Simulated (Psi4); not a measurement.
**C2H5BClF (SMILES BC(F)CCl): a chain of runs**

We compute a series of 16 runs (HF/def2-SVP, UHF/def2-SVP) of C2H5BClF and its partners. 

Program for the calculation: Psi4 1.11.

## Step 1: The molecule

The species is C2H5BClF (10 atoms), meant as a singlet with charge 0. SMILES: `BC(F)CCl`. Geometry: relaxed at PBE0-D4/def2-TZVP. This is one conformer, not always the lowest.

Bond lengths: B1–C2 1.558 Å, C2–F3 1.386 Å, C2–C4 1.509 Å, C4–Cl5 1.782 Å, B1–H6 1.192 Å, B1–H7 1.195 Å, C2–H8 1.109 Å, C4–H9 1.090 Å, C4–H10 1.089 Å. Some angles: B1–C2–F3 113.9°, B1–C2–C4 115.3°, F3–C2–C4 109.7°, C2–C4–Cl5 112.6°, B1–C2–H8 102.6°, F3–C2–H8 107.0°, C4–C2–H8 107.5°, C2–B1–H6 120.8°, C2–B1–H7 118.2°, C2–C4–H9 110.7°.

## Step 2: The energy at HF/def2-SVP (density fitting) (run 1)

calc.dat reads:

```
memory 1600 mb

molecule mol {
  0 1
  B     -1.309200    -0.711700    -0.281200
  C      0.178900    -0.496800     0.126500
  F      0.520300    -1.080300     1.336000
  C      0.655300     0.934900     0.100000
  Cl     2.428700     1.067800     0.206300
  H     -2.010300    -1.450800     0.336900
  H     -1.707400    -0.172300    -1.270600
  H      0.728500    -1.046200    -0.665100
  H      0.248500     1.491800     0.943700
  H      0.349800     1.412800    -0.829700
  units angstrom
  symmetry c1
}

set reference rhf

result, w = energy("hf/def2-SVP", return_wfn=True)
```

On the command line:

```console
psi4 calc.dat calc.out -n 1
```

calc.out, shortened:

```text
[...]
  Running in c1 symmetry.
[...]
  Nuclear repulsion =  208.814684990175408
[...]
  Multiplicity = 1
[...]
  Nalpha       = 24
  Nbeta        = 24
[...]
    Number of basis functions: 99
[...]
   @DF-RHF iter   1:  -661.87070293627426   -6.62209e-01   2.98484e-03 ADIIS/DIIS
[...]
   @DF-RHF iter   8:  -661.93296775927251   -4.55001e-08   5.46485e-07 DIIS
[...]
    Orbital Energies [Eh]
    ---------------------
    Doubly Occupied:
       1A   -104.779378     2A    -26.269806     3A    -11.311776
       4A    -11.307288     5A    -10.543101     6A     -8.018143
       7A     -8.014650     8A     -8.014560     9A     -7.634312
      10A     -1.565531    11A     -1.140852    12A     -1.003325
      13A     -0.857374    14A     -0.739145    15A     -0.716128
      16A     -0.678968    17A     -0.637778    18A     -0.606547
      19A     -0.569737    20A     -0.542985    21A     -0.514625
      22A     -0.476919    23A     -0.434771    24A     -0.433615
[...]
  @DF-RHF Final Energy:  -661.93296775927251
   => Energetics <=
    Nuclear Repulsion Energy =            208.8146849901754081
    One-Electron Energy =               -1327.8727076304473940
    Two-Electron Energy =                 457.1250548809993575
    Total Energy =                       -661.9329677592725147
[...]
 Multipole Moments:
 ------------------------------------------------------------------------------------
     Multipole            Electronic (a.u.)      Nuclear  (a.u.)        Total (a.u.)
 ------------------------------------------------------------------------------------
 L = 1.  Multiply by 2.5417464519 to convert [e a0] to [Debye]
 Dipole X            :          4.5501752           -5.4619694           -0.9117942
 Dipole Y            :         -0.3868937            0.6522463            0.2653527
 Dipole Z            :          2.4702500           -3.1856285           -0.7153785
 Magnitude           :                                                    1.1889269
[...]
```

Wall time 3.9 s (1 thread of Intel Xeon Platinum 8259CL at 2.50GHz (Skylake/Cascade Lake), shared host); peak memory 0.23 GiB.

## Step 3: The distorted shape: the energy at HF/def2-SVP (density fitting) (run 2)

input.inp reads:

```
memory 1600 mb

molecule geom {
  0 1
  B     -2.33896127    -0.93900680    -0.53890454
  C      0.47314018    -0.53290466     0.23153680
  F      1.11829268    -1.63555985     2.51716055
  C      1.23833753     1.76670495     0.18897261
  Cl     4.58957784     2.01784956     0.38985050
  H     -3.66384825    -2.33570338     0.62913518
  H     -3.09145021     0.08031147    -2.40859957
  H      1.51173366    -1.57112019    -1.26437040
  H      0.46959694     2.81909343     1.78333454
  H      0.66102620     2.66980507    -1.56790577
  units bohr
  symmetry c1
}

set basis def2-SVP

E = energy("hf")
print_variables()
```

On the command line:

```console
psi4 input.inp input.out -n 1
```

input.out, shortened:

```text
[...]
  Running in c1 symmetry.
[...]
  Nuclear repulsion =  217.388596383499589
[...]
  Multiplicity = 1
[...]
  Nalpha       = 24
  Nbeta        = 24
[...]
    Number of basis functions: 99
[...]
   @DF-RHF iter   1:  -661.81280964311748   -1.27762e-01   3.26860e-03 ADIIS/DIIS
[...]
   @DF-RHF iter   8:  -661.88532418283728   -8.61754e-08   8.77426e-07 DIIS
[...]
    Orbital Energies [Eh]
    ---------------------
    Doubly Occupied:
       1A   -104.773566     2A    -26.266907     3A    -11.293898
       4A    -11.289936     5A    -10.538024     6A     -8.012999
       7A     -8.009564     8A     -8.009436     9A     -7.637883
      10A     -1.567868    11A     -1.174613    12A     -1.040903
      13A     -0.847428    14A     -0.760412    15A     -0.738682
      16A     -0.684478    17A     -0.643725    18A     -0.599302
      19A     -0.578411    20A     -0.557940    21A     -0.517121
      22A     -0.461544    23A     -0.437674    24A     -0.432832
[...]
  @DF-RHF Final Energy:  -661.88532418283728
   => Energetics <=
    Nuclear Repulsion Energy =            217.3885963834995891
    One-Electron Energy =               -1344.7975822085936670
    Two-Electron Energy =                 465.5236616422568545
    Total Energy =                       -661.8853241828371665
[...]
 Multipole Moments:
 ------------------------------------------------------------------------------------
     Multipole            Electronic (a.u.)      Nuclear  (a.u.)        Total (a.u.)
 ------------------------------------------------------------------------------------
 L = 1.  Multiply by 2.5417464519 to convert [e a0] to [Debye]
 Dipole X            :          4.4817220           -5.4607282           -0.9790062
 Dipole Y            :         -0.3973549            0.6559765            0.2586216
 Dipole Z            :          2.4434903           -3.1856976           -0.7422073
 Magnitude           :                                                    1.2554720
[...]
```

It took 4.8 s on 1 thread of Intel Xeon Platinum 8259CL at 2.50GHz (Skylake/Cascade Lake), shared host; peak memory 0.23 GiB.

Runs 3 to 11 aren't shown in full; the table further down has their settings and results.

## Step 4: The distorted shape: the energy at UHF/def2-SVP (density fitting) (run 12)

c2h5bclf.xyz reads:

```xyz
10
C2H5BClF
B     -2.261987    -3.575061    -0.228201
C     -0.773887    -3.360161     0.179499
F     -0.432487    -3.943661     1.388999
C      0.655300     0.934900     0.100000
Cl     2.428700     1.067800     0.206300
H     -2.963087    -4.314161     0.389899
H     -2.660187    -3.035661    -1.217601
H     -0.224287    -3.909561    -0.612101
H      0.248500     1.491800     0.943700
H      0.349800     1.412800    -0.829700
```

run.py reads:

```python
import psi4

psi4.set_memory(1600000000)
psi4.set_num_threads(1)
psi4.set_output_file('output.dat', False)

with open('c2h5bclf.xyz') as f:
    atoms = ''.join(f.readlines()[2:])
geom = psi4.geometry('0 1\n' + atoms + 'symmetry c1')

psi4.set_options({
    'basis': 'def2-SVP',
    'reference': 'uhf',
    'guess_mix': True,
})

psi4.set_options({'reference': 'uhf', 'stability_analysis': 'follow', 'max_attempts': 5})
psi4.energy("scf")
psi4.set_options({'stability_analysis': 'none', 'guess': 'read', 'guess_mix': False})

E, wfn = psi4.energy("scf", molecule=geom, return_wfn=True)
print('E =', round(E, 9))
```

On the command line:

```console
python run.py
```

output.dat, shortened:

```text
[...]
  Running in c1 symmetry.
[...]
  Nuclear repulsion =  155.217512431103899
[...]
  Multiplicity = 1
[...]
  Nalpha       = 24
  Nbeta        = 24
[...]
    Number of basis functions: 99
[...]
   @DF-UHF iter   1:  -661.41124038455553   -1.11209e+00   4.20653e-03 DIIS/ADIIS
[...]
   @DF-UHF iter   1:  -661.80928392774001   -1.94188e-09   2.31025e-07 DIIS
[...]
   @S^2 Observed:                1.021056184E+00
[...]
    Orbital Energies [Eh]
    ---------------------
    Alpha Occupied:
       1A   -104.789834     2A    -26.284168     3A    -11.332163
       4A    -11.296624     5A    -10.552519     6A     -8.028687
       7A     -8.024102     8A     -8.022213     9A     -7.630639
      10A     -1.575515    11A     -1.113545    12A     -0.954866
      13A     -0.843218    14A     -0.732975    15A     -0.708222
      16A     -0.682272    17A     -0.623137    18A     -0.613053
      19A     -0.544728    20A     -0.514248    21A     -0.500210
      22A     -0.458730    23A     -0.437335    24A     -0.434647
    Alpha Virtual:
      25A      0.080574    26A      0.086264    27A      0.187256
[...]
  @DF-UHF Final Energy:  -661.80928392774001
   => Energetics <=
    Nuclear Repulsion Energy =            155.2175124311038985
    One-Electron Energy =               -1220.6788464933260911
    Two-Electron Energy =                 403.6520501344821241
    Total Energy =                       -661.8092839277401254
  UHF NO Occupations:
  HONO-2 :   22  A 1.9980713
  HONO-1 :   23  A 1.9966879
[...]
 Multipole Moments:
 ------------------------------------------------------------------------------------
     Multipole            Electronic (a.u.)      Nuclear  (a.u.)        Total (a.u.)
 ------------------------------------------------------------------------------------
 L = 1.  Multiply by 2.5417464519 to convert [e a0] to [Debye]
 Dipole X            :          4.6858584           -5.4785154           -0.7926571
 Dipole Y            :         -0.2859130            0.6025213            0.3166083
 Dipole Z            :          2.4871431           -3.1847082           -0.6975650
 Magnitude           :                                                    1.1023352
[...]
```

On the terminal:

```text
E = -661.809283928
```

It took 11 s on 1 thread of Intel Xeon Platinum 8259CL at 2.50GHz (Skylake/Cascade Lake), shared host; peak memory 0.25 GiB.

Runs 13 to 15 aren't shown in full; the table further down has their settings and results.

(Continued in part 2 of 2.)
